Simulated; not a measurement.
Run this with the DFT code, driven from Python and show what comes out.

`c2h7bges_bde.py`:
```python
"""Cost of removing each kind of hydrogen from C2H7BGeS, fragments frozen."""

import dft as az
from ase import Atoms


def total_energy(molecule, charge=0, unpaired=0):
    calc = molecule.calculation().basis(gaussian="def2-SVPD").functional("b3lyp").scf(lower_state_search="off")
    if charge:
        calc = calc.charge(charge)
    if unpaired:
        calc = calc.spin("collinear", total=unpaired)
    return calc.run().report["free_energy_ev"]

def without(molecule, index):
    rest = az.Crystal.molecule()
    for i, site in enumerate(molecule.cartesian_sites):
        if i != index:
            rest = rest.atom(site.symbol, site.position_ang)
    return rest

atoms = Atoms(["B", "C", "S", "C", "Ge", "H", "H", "H", "H", "H", "H", "H"], positions=[
    [-0.9434, -0.3399, 1.369],
    [0.215, -0.0647, 0.3513],
    [1.8664, -0.0071, 1.0298],
    [0.1719, -0.5784, -1.0146],
    [-0.1053, 1.3733, -0.9689],
    [-1.4944, -1.3448, 1.4404],
    [-1.3058, 0.576, 2.085],
    [1.9163, -1.3612, 1.3621],
    [-0.8446, -1.1033, -1.2074],
    [1.0503, -0.9148, -1.4596],
    [-1.5876, 1.7058, -1.2978],
    [1.1381, 2.0039, -1.6554],
])
molecule = az.Crystal.molecule_from_ase(atoms)

whole = total_energy(molecule, 0)
hydrogen = total_energy(az.Crystal.molecule().atom("H", (0, 0, 0)), 0, 1)
print(f"E(molecule) = {whole:.5f} eV, E(H) = {hydrogen:.5f} eV")
for index in [6, 7, 9]:
    radical = total_energy(without(molecule, index), 0, 1)
    print(f"H{index}: homolysis {96.485332 * (radical + hydrogen - whole):.1f} kJ/mol")
```

```console
$ python c2h7bges_bde.py
E(molecule) = -70205.00744 eV, E(H) = -13.63995 eV
H6: homolysis 451.8 kJ/mol
H7: homolysis 321.7 kJ/mol
H9: homolysis 466.2 kJ/mol
```

What to keep in mind:
- The settings weren't tested for convergence.
- The geometry is a force-field or estimated start, not a minimum of this method, and the basis set is short of its limit. All parts are taken at fixed geometry, without zero-point energy.
- b3lyp holds the VWN-RPA fit, as in Gaussian; the form of ORCA and Turbomole is b3lyp5.
- It ran for 56 s on 1 thread of Arm Neoverse V1, on a shared host, peak memory 0.64 GiB.

(Lines on the test bed's own set-up are left out of the output.)
